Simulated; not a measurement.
# SnGeSe2: properties of a relaxed candidate, part 2 of 4

This session takes a relaxed cell of SnGeSe2 and sets out to compute bands, density of states and charges, tighten the relaxation, test it by its phonons and get its elastic tensor.

DFT PBE, scalar-relativistic, plane waves, PAW. The steps go on from the part before.

**4. Tight relaxation for the response runs, on the response runs' mesh and smearing**

The input, input.yaml:

```yaml
crystal:
  lattice:
    - [2.501382324, 1.4441737581, 5.420025341]
    - [-2.501382324, 1.4441737581, 5.420025341]
    - [0.0, -2.8883475162, 5.420025341]
  atoms:
    - { symbol: Sn, position: [0.2183365579, 0.2183365579, 0.2183365579] }
    - { symbol: Ge, position: [0.728759579, 0.728759579, 0.728759579] }
    - { symbol: Se, position: [0.8856083887, 0.8856083887, 0.8856083887] }
    - { symbol: Se, position: [0.3884323744, 0.3884323744, 0.3884323744] }
basis:
  ecutwfc: 420
kpoints:
  mp_grid: { grid: [6, 6, 6] }
hamiltonian:
  xc: pbe
scf:
  occupations: { method: fixed }
output:
  forces: true
  stress: true
  eigenvalues: true
relax:
  adjacent_minimum: "off"
  f_tol: 0.001
  max_steps: 60
  cell: { stress_tol: 0.01 }
```

On the command line:

```sh
$ dft run input.yaml --threads 1 --pin off --max-ram 2560MiB --backend cpu --events-out ev --progress --plain --runs-dir out
```

Standard output:

```text
Warning: RAYON_NUM_THREADS=1 ignored (pool sized by the plan → 1); use --threads N
Engine: dft, aarch64-unknown-linux-gnu
Pseudopotentials: kind: paw
Pseudopotential: Sn, paw, valence charge 14, recommended cutoff 420 eV (normal), Sn.paw
Pseudopotential: Ge, paw, valence charge 14, recommended cutoff 420 eV (normal), Ge.paw
Pseudopotential: Se, paw, valence charge 16, recommended cutoff 420 eV (normal), Se.paw
Functional definition: PBE
  parameter kappa = 0.804
  parameter beta = 0.06672455060314922
  exchange = pbe_x(kappa = kappa, mu = beta*pi^2/3)
  correlation = pbe_c(beta = beta)
Crystal: 4 atoms, lattice volume = 117.477 Å³
Basis set: ecut = 420 eV, 2323 PW (Γ), exchange–correlation on 90×90×90 points (8 copies of the dense FFT grid, shifted against one another)
Bands: 36, of which v1, the nominal top of the filled ones, is band 30 counted from 1 (29 counted from 0)
Symmetry: 6 space group operations
Space group: R3m (ITA 160), of the structure as read, at distance tolerance 4.9e-5 Å
k-points: 32 of 216 (time reversal used)
Non-local potential: Sn, projectors of the file, l = 0: 2, l = 1: 2, l = 2: 2, l = 3: 2
Non-local potential: Ge, projectors of the file, l = 0: 2, l = 1: 2, l = 2: 3, l = 3: 1
Non-local potential: Se, projectors of the file, l = 0: 2, l = 1: 2, l = 2: 3, l = 3: 1
PAW form: soft (Blöchl's): semilocal exchange-correlation on the pseudo side does not see the compensation charge
PAW one-centre angular grid: Sn, 590 points (default); XC on 64 Gauss nodes
PAW one-centre angular grid: Ge, 590 points (default); XC on 64 Gauss nodes
PAW one-centre angular grid: Se, 590 points (default); XC on 64 Gauss nodes
Initial density: superposition of atomic densities (neutral atoms: chi_scale 0, normalization atom), corrected by the library's trained network
Initial wavefunctions: pseudopotential atomic-orbital guess
Functional: x = pbe(κ = 0.804, μ = 0.2195149727645171), c = pbe(β = 0.06672455060314922)
SCF iter   1: F=—  HF=-21258.195679 eV  |F-HF|=—  |Δ(HF+E_count)|=         —  Δρ=1.83e-3  dr2=9.29e-3  ethr=1.77e-3  ⟨swp⟩=5.0  Hψ=3846  notcnv=0  defer=125
preconditioner: auto → Resta (q_TF=auto, 2.439 Å⁻¹)  ε∞=4.3  [insulator: Δε(μ)=1.033 eV  Ē_g=8.391 eV  n_scr=28 (ndim 8)  ℏωp=15.3 eV  f_vac=0.066  ε∞_Penn≈4.3]
SCF iter   2: F=—  HF=-21258.193454 eV  |F-HF|=—  |Δ(HF+E_count)|=   2.22e-3  Δρ=9.75e-4  dr2=2.09e-3  ethr=1.55e-5  ⟨swp⟩=2.2  Hψ=1871  notcnv=0  defer=128
SCF iter   3: F=—  HF=-21258.193584 eV  |F-HF|=—  |Δ(HF+E_count)|=   1.29e-4  Δρ=3.70e-4  dr2=3.38e-4  ethr=3.48e-6  ⟨swp⟩=3.0  Hψ=2127  notcnv=0  defer=128
SCF iter   4: F=—  HF=-21258.193647 eV  |F-HF|=—  |Δ(HF+E_count)|=   6.33e-5  Δρ=1.55e-4  dr2=4.82e-5  ethr=5.63e-7  ⟨swp⟩=2.0  Hψ=1800  notcnv=0  defer=126
SCF iter   5: F=—  HF=-21258.193665 eV  |F-HF|=—  |Δ(HF+E_count)|=   1.83e-5  Δρ=6.44e-5  dr2=6.52e-6  ethr=8.04e-8  ⟨swp⟩=2.0  Hψ=1743  notcnv=0  defer=49
SCF iter   6: F=—  HF=-21258.193669 eV  |F-HF|=—  |Δ(HF+E_count)|=   4.11e-6  Δρ=2.93e-5  dr2=1.48e-6  ethr=1.09e-8  ⟨swp⟩=2.0  Hψ=1747  notcnv=0  defer=50
SCF iter   7: F=—  HF=-21258.193672 eV  |F-HF|=—  |Δ(HF+E_count)|=   2.95e-6  Δρ=1.05e-5  dr2=1.69e-7  ethr=2.47e-9  ⟨swp⟩=2.0  Hψ=1743  notcnv=0  defer=53
SCF iter   8: F=-21258.193672 eV  HF=-21258.193672 eV  |F-HF|=3.76e-8  |Δ(HF+E_count)|=   1.25e-7  Δρ=3.61e-6  dr2=2.01e-8  ethr=1.67e-10  ⟨swp⟩=11.2  Hψ=5937  notcnv=0
SCF 1 converged in 8 iterations: F = -21258.193672 eV  dr2 = 2.01e-8
relax step   1: F+E_penalty+E_count = -21258.19367236 eV  Δ(F+E_penalty+E_count) = +0.000e0 eV  max|allowed force component| = 8.557e-3 eV/Å  Δτ_max = 0.0000 Å  P = +0.002 GPa  Ω = 117.477 Å³  (8 SCF iters, dr2 threshold 1.00e-7 eV, accepted)
Crystal: 4 atoms, lattice volume = 117.479 Å³
Initial density: handed on by an earlier stage of this run
Initial wavefunctions: those handed on with the density
iter 1 solved again at ethr=3.58e-7 eV; its pass at ethr=3.10e-3 eV (dr2=2.15e-4 eV) is discarded
SCF iter   1: F=—  HF=-21258.193725 eV  |F-HF|=—  |Δ(HF+E_count)|=         —  Δρ=4.08e-4  dr2=2.21e-4  ethr=3.58e-7  ⟨swp⟩=2.0  Hψ=3860  notcnv=0  defer=128
preconditioner: auto → Resta (q_TF=auto, 2.439 Å⁻¹)  ε∞=4.3  [insulator: Δε(μ)=0.994 eV  Ē_g=8.385 eV  n_scr=28 (ndim 8)  ℏωp=15.3 eV  f_vac=0.073  ε∞_Penn≈4.3]
SCF iter   2: F=—  HF=-21258.193671 eV  |F-HF|=—  |Δ(HF+E_count)|=   5.37e-5  Δρ=1.87e-4  dr2=3.51e-5  ethr=3.58e-7  ⟨swp⟩=2.0  Hψ=1320  notcnv=0  defer=116
SCF iter   3: F=—  HF=-21258.193667 eV  |F-HF|=—  |Δ(HF+E_count)|=   3.97e-6  Δρ=4.09e-5  dr2=2.16e-6  ethr=5.85e-8  ⟨swp⟩=2.6  Hψ=1860  notcnv=0  defer=49
SCF iter   4: F=—  HF=-21258.193642 eV  |F-HF|=—  |Δ(HF+E_count)|=   2.45e-5  Δρ=1.39e-5  dr2=3.34e-7  ethr=3.60e-9  ⟨swp⟩=2.0  Hψ=1835  notcnv=0  defer=49
SCF iter   5: F=—  HF=-21258.193642 eV  |F-HF|=—  |Δ(HF+E_count)|=   1.67e-7  Δρ=4.44e-6  dr2=4.42e-8  ethr=5.56e-10  ⟨swp⟩=2.0  Hψ=1903  notcnv=0  defer=49
SCF iter   6: F=—  HF=-21258.193642 eV  |F-HF|=—  |Δ(HF+E_count)|=   2.46e-9  Δρ=1.93e-6  dr2=1.07e-8  ethr=7.37e-11  ⟨swp⟩=2.0  Hψ=1743  notcnv=0  defer=49
SCF iter   7: F=-21258.193642 eV  HF=-21258.193642 eV  |F-HF|=7.64e-10  |Δ(HF+E_count)|=   5.72e-9  Δρ=5.96e-7  dr2=8.44e-10  ethr=7.63e-12  ⟨swp⟩=9.5  Hψ=5312  notcnv=0
SCF 2 converged in 7 iterations: F = -21258.193642 eV  dr2 = 8.44e-10
relax step   2: F+E_penalty+E_count = -21258.19364225 eV  Δ(F+E_penalty+E_count) = +3.011e-5 eV  max|allowed force component| = 1.599e-2 eV/Å  Δτ_max = 0.0062 Å  P = +0.002 GPa  Ω = 117.479 Å³  energy of the carried Pulay correction = -2.084e-7 eV  (7 SCF iters, dr2 threshold 4.58e-9 eV, rejected (line search))
Crystal: 4 atoms, lattice volume = 117.469 Å³
iter 1 solved again at ethr=1.20e-7 eV; its pass at ethr=3.10e-3 eV (dr2=7.19e-5 eV) is discarded
SCF iter   1: F=—  HF=-21258.193742 eV  |F-HF|=—  |Δ(HF+E_count)|=         —  Δρ=2.38e-4  dr2=7.38e-5  ethr=1.20e-7  ⟨swp⟩=2.0  Hψ=3849  notcnv=0  defer=121
preconditioner: auto → Resta (q_TF=auto, 2.439 Å⁻¹)  ε∞=4.3  [insulator: Δε(μ)=0.990 eV  Ē_g=8.384 eV  n_scr=28 (ndim 8)  ℏωp=15.3 eV  f_vac=0.072  ε∞_Penn≈4.3]
SCF iter   2: F=—  HF=-21258.193726 eV  |F-HF|=—  |Δ(HF+E_count)|=   1.61e-5  Δρ=1.09e-4  dr2=1.18e-5  ethr=1.20e-7  ⟨swp⟩=2.0  Hψ=1316  notcnv=0  defer=49
SCF iter   3: F=—  HF=-21258.193727 eV  |F-HF|=—  |Δ(HF+E_count)|=   1.01e-6  Δρ=2.36e-5  dr2=7.18e-7  ethr=1.97e-8  ⟨swp⟩=2.0  Hψ=1839  notcnv=0  defer=49
SCF iter   4: F=—  HF=-21258.193702 eV  |F-HF|=—  |Δ(HF+E_count)|=   2.44e-5  Δρ=8.12e-6  dr2=1.09e-7  ethr=1.20e-9  ⟨swp⟩=2.0  Hψ=1767  notcnv=0  defer=49
SCF iter   5: F=—  HF=-21258.193702 eV  |F-HF|=—  |Δ(HF+E_count)|=   5.75e-8  Δρ=2.55e-6  dr2=1.45e-8  ethr=1.82e-10  ⟨swp⟩=2.0  Hψ=1903  notcnv=0  defer=49
SCF iter   6: F=—  HF=-21258.193702 eV  |F-HF|=—  |Δ(HF+E_count)|=  6.00e-10  Δρ=1.11e-6  dr2=3.55e-9  ethr=2.42e-11  ⟨swp⟩=2.0  Hψ=1743  notcnv=0  defer=49
SCF iter   7: F=—  HF=-21258.193702 eV  |F-HF|=—  |Δ(HF+E_count)|=   1.79e-9  Δρ=3.40e-7  dr2=2.82e-10  ethr=5.91e-12  ⟨swp⟩=2.0  Hψ=1393  notcnv=0  defer=49
SCF iter   8: F=—  HF=-21258.193702 eV  |F-HF|=—  |Δ(HF+E_count)|=  3.46e-10  Δρ=1.48e-7  dr2=4.30e-11  ethr=1.00e-12  ⟨swp⟩=2.0  Hψ=2063  notcnv=0  defer=49
SCF iter   9: F=—  HF=-21258.193702 eV  |F-HF|=—  |Δ(HF+E_count)|=  1.46e-11  Δρ=6.02e-8  dr2=5.00e-12  ethr=1.00e-12  ⟨swp⟩=1.7  Hψ=1677  notcnv=0  defer=49
SCF iter  10: F=-21258.193702 eV  HF=-21258.193702 eV  |F-HF|=7.28e-12  |Δ(HF+E_count)|=  2.18e-11  Δρ=1.72e-8  dr2=4.36e-13  ethr=1.00e-12  ⟨swp⟩=9.7  Hψ=5915  notcnv=0
SCF 3 converged in 10 iterations: F = -21258.193702 eV  dr2 = 4.36e-13
relax step   3: F+E_penalty+E_count = -21258.19370215 eV  Δ(F+E_penalty+E_count) = -2.979e-5 eV  max|allowed force component| = 6.290e-4 eV/Å  Δτ_max = 0.0027 Å  P = -0.001 GPa  Ω = 117.469 Å³  energy of the carried Pulay correction = +9.419e-7 eV  (10 SCF iters, accepted)
Initial wavefunctions: pseudopotential atomic-orbital guess (no wavefunctions were taken with the density)
iter 1 solved again at ethr=1.06e-7 eV; its pass at ethr=3.10e-3 eV (dr2=6.34e-5 eV) is discarded
SCF iter   1: F=—  HF=-21258.193719 eV  |F-HF|=—  |Δ(HF+E_count)|=         —  Δρ=6.53e-7  dr2=4.79e-10  ethr=1.06e-7  ⟨swp⟩=3.3  Hψ=6539  notcnv=0  defer=127
eigensolver tolerance schedule: the retry pair's looser diagonalisation over-reported the residual by 132244.59 of it (diagonalisation noise at an unbounded share of the residual, at the tolerance the schedule requests for it); recorded, not acted on — ethr = c·dr2/N_el stays at c = 1.0e-1
preconditioner: auto → Resta (q_TF=auto, 2.439 Å⁻¹)  ε∞=4.3  [insulator: Δε(μ)=0.989 eV  Ē_g=8.387 eV  n_scr=28 (ndim 8)  ℏωp=15.3 eV  f_vac=0.072  ε∞_Penn≈4.3]
SCF iter   2: F=—  HF=-21258.193701 eV  |F-HF|=—  |Δ(HF+E_count)|=   1.78e-5  Δρ=4.09e-7  dr2=1.68e-10  ethr=1.00e-12  ⟨swp⟩=3.9  Hψ=2962  notcnv=0  defer=126
SCF iter   3: F=—  HF=-21258.193701 eV  |F-HF|=—  |Δ(HF+E_count)|=  9.46e-11  Δρ=2.41e-7  dr2=5.97e-11  ethr=1.00e-12  ⟨swp⟩=1.1  Hψ=1105  notcnv=0  defer=126
SCF iter   4: F=—  HF=-21258.193701 eV  |F-HF|=—  |Δ(HF+E_count)|=  1.82e-11  Δρ=1.36e-7  dr2=2.06e-11  ethr=1.00e-12  ⟨swp⟩=1.0  Hψ=1103  notcnv=0  defer=126
SCF iter   5: F=—  HF=-21258.193701 eV  |F-HF|=—  |Δ(HF+E_count)|=  1.09e-11  Δρ=7.88e-8  dr2=6.95e-12  ethr=1.00e-12  ⟨swp⟩=1.0  Hψ=1103  notcnv=0  defer=126
SCF iter   6: F=-21258.193701 eV  HF=-21258.193701 eV  |F-HF|=1.46e-11  |Δ(HF+E_count)|=  7.28e-12  Δρ=3.61e-8  dr2=1.36e-12  ethr=1.00e-12  ⟨swp⟩=11.0  Hψ=6290  notcnv=0
SCF 4 converged in 6 iterations: F = -21258.193701 eV  dr2 = 1.36e-12
relax step   4: F+E_penalty+E_count = -21258.19370086 eV  Δ(F+E_penalty+E_count) = +1.292e-6 eV  max|allowed force component| = 6.288e-4 eV/Å  Δτ_max = 0.0000 Å  P = -0.001 GPa  Ω = 117.469 Å³  stress off target by 1.62e-3 GPa  SCF on the basis re-selected at this cell (its energy is not comparable with the rows above)  (6 SCF iters)
basis re-selected at this cell: Δ(F+E_penalty+E_count) = +1.292e-6 eV, ΔP = +0.000 GPa vs the last step (what re-selecting the basis moved, of the pressure what is left beyond the Pulay correction that the steps carried, after the strain that the cell walked since its last selection, with what the two solves' SCF thresholds leave and, on support functions, any second-order correction that the steps lacked; it is no measure of the basis error at this ecutwfc). This SCF's stress stands 1.62e-3 GPa from its target on what of the cell is left free (relax.cell.stress_tol is 1.00e-2 GPa) and its largest allowed force component is 6.29e-4 eV/Å (relax.f_tol is 1.00e-3 eV/Å): within both
SCF converged after 6 iterations
Free energy (F): -21258.193701 eV
Harris-Foulkes:  -21258.193701 eV  (|F-HF|=1.46e-11)
Internal energy: -21258.193701 eV  (E = F + TS)
E sigma→0 (E₀):  -21258.193701 eV
Fermi energy:    6.859831 eV
--- Per-component energies (eV) ---
  E_band       = -1105.698840
  E_kinetic    = 528.827124
  E_local      = -8811.044477  (includes V_loc(G=0)·N_el)
  E_nonlocal   = -810.796518
  E_hartree    = 4278.342676
  E_xc         = -665.612030
  E_vxc        = -354.893939  (∫ρ·V_xc dr)
  E_paw        = -9969.669595  (= ΣΔE_a)
  E_vpaw       = -214.475463  (= ΣTr[D̂ρ^β])
  E_aug_tail   = -0.000882  (compensation charges beyond the density's cutoff)
  E_ewald      = -5808.239999
  E_smearing   = -0.000000  (= −TS)
  E_closure    = -0.000000  (closes the sum)
  Σ components = -21258.193701   (vs F -21258.193701, Δ=0.00e0)
--- Forces (eV/Å), atoms counted from 1 ---
  atom   1  Sn    -0.00000000    -0.00000000    -0.00043396
  atom   2  Ge    -0.00000000    -0.00000000    -0.00061687
  atom   3  Se     0.00000000     0.00000000     0.00062887
  atom   4  Se     0.00000000     0.00000000     0.00042224
  max |Σ_I F_I| component: 2.78e-7 eV/Å
--- Stress (GPa, compression-positive) ---
       -0.001622       0.000000      -0.000000
        0.000000      -0.001622      -0.000000
       -0.000000      -0.000000       0.001239
  P = ⅓ Tr σ = -0.0007 GPa (-0.007 kbar)
--- Band table (eV; the first three rows and the last of 32) ---
  k-point 0: bands = ["-40.6071", "-40.5993", "-40.5993", "-40.5861", "-40.5861", "-40.5467", "-40.5467", "-40.5337", "-40.5337", "-40.5312", "-17.9675", "-17.9675", "-17.9214", "-17.9214", "-17.9178", "-14.4445", "-14.4445", "-14.4085", "-14.3955", "-14.3955", "-6.7383", "-5.3089", "-0.1109", "1.5671", "3.0066", "3.5567", "3.5567", "4.8025", "4.8025", "5.4145", "8.0393", "8.0393", "8.8578", "8.8578", "9.9177", "11.1924"]
  k-point 1: bands = ["-40.6071", "-40.5993", "-40.5993", "-40.5861", "-40.5861", "-40.5467", "-40.5467", "-40.5337", "-40.5337", "-40.5312", "-17.9675", "-17.9673", "-17.9214", "-17.9214", "-17.9177", "-14.4455", "-14.4435", "-14.4073", "-14.3958", "-14.3956", "-6.6212", "-5.3481", "-0.3416", "1.0508", "2.8471", "3.4735", "4.2115", "4.5000", "4.8009", "5.7119", "7.9343", "8.4864", "9.0279", "9.4334", "10.6843", "10.9636"]
  k-point 2: bands = ["-40.6071", "-40.5993", "-40.5993", "-40.5861", "-40.5860", "-40.5467", "-40.5467", "-40.5337", "-40.5337", "-40.5312", "-17.9677", "-17.9671", "-17.9214", "-17.9214", "-17.9174", "-14.4474", "-14.4416", "-14.4049", "-14.3963", "-14.3957", "-6.3133", "-5.4984", "-0.7405", "0.2795", "3.0336", "3.3640", "3.9875", "4.1400", "5.1126", "6.5290", "8.4053", "9.2545", "9.5809", "10.5796", "10.5902", "11.3412"]
  k-point 31: bands = ["-40.6071", "-40.5993", "-40.5993", "-40.5861", "-40.5861", "-40.5467", "-40.5467", "-40.5337", "-40.5337", "-40.5312", "-17.9675", "-17.9675", "-17.9213", "-17.9213", "-17.9177", "-14.4445", "-14.4445", "-14.4081", "-14.3954", "-14.3954", "-6.2725", "-5.9168", "-0.1541", "0.9924", "3.8659", "3.8659", "4.1321", "4.1321", "4.9122", "5.4988", "8.8140", "8.8140", "9.3524", "9.3524", "9.6105", "9.9631"]
--- Relaxed structure (3 steps of the walk, 2 accepted, 1 SCFs on fresh bases) ---
  F+E_penalty+E_count = -21258.19370086 eV   max|allowed force component| = 6.288e-4 eV/Å   (the final SCF, on the basis selected at the relaxed cell)
  cell:  # Å, volume = 117.4685 Å³
    - [2.5013240578765514, 1.4441401181455138, 5.419895726325924]
    - [-2.5013240578765514, 1.4441401181455138, 5.419895726325924]
    - [-4.001006237543725e-34, -2.888280236291028, 5.419895726325924]
  atoms:
    - { symbol: Sn, position: [0.21819227802568128, 0.21819227802568128, 0.21819227802568122] }
    - { symbol: Ge, position: [0.7288869842535625, 0.7288869842535625, 0.7288869842535624] }
    - { symbol: Se, position: [0.8857716177505561, 0.8857716177505561, 0.8857716177505559] }
    - { symbol: Se, position: [0.38828601997020024, 0.38828601997020024, 0.3882860199702002] }
```

It took 51 s on 1 thread of Arm Neoverse V2, shared host; peak memory 0.45 GiB.

The steps of the relaxation:

```csv
step,E - E(step 1) (eV/cell),largest force component (eV/Å),pressure (GPa),volume (Å³)
1,0.0000,0.0086,0.00,117.48
2,0.0000,0.0160,0.00,117.48
3,0.0000,0.0006,0.00,117.47
4,0.0000,0.0006,0.00,117.47
```

Step 1 is the start. Step 4 repeats the geometry before it on a plane-wave basis chosen anew for that cell, so its energy need not be comparable with the rows above. Step 2 was tried and not accepted.

Lengths and angles in the start's conventional setting:

|  | before | after | change |
| --- | --- | --- | --- |
| a (Å) | 5.003 | 5.003 | 0.0 % |
| b (Å) | 5.003 | 5.003 | 0.0 % |
| c (Å) | 16.260 | 16.260 | 0.0 % |
| volume (Å³/atom) | 29.37 | 29.37 | 0.0 % |
| shortest distance (Å) | 2.550 | 2.551 | 0.0 % |
| space group (0.01 Å) | R3m | R3m | same |

The run keeps the 6 symmetry operations of the start, so it could not have lowered the symmetry.

(Continued in part 3 of 4.)
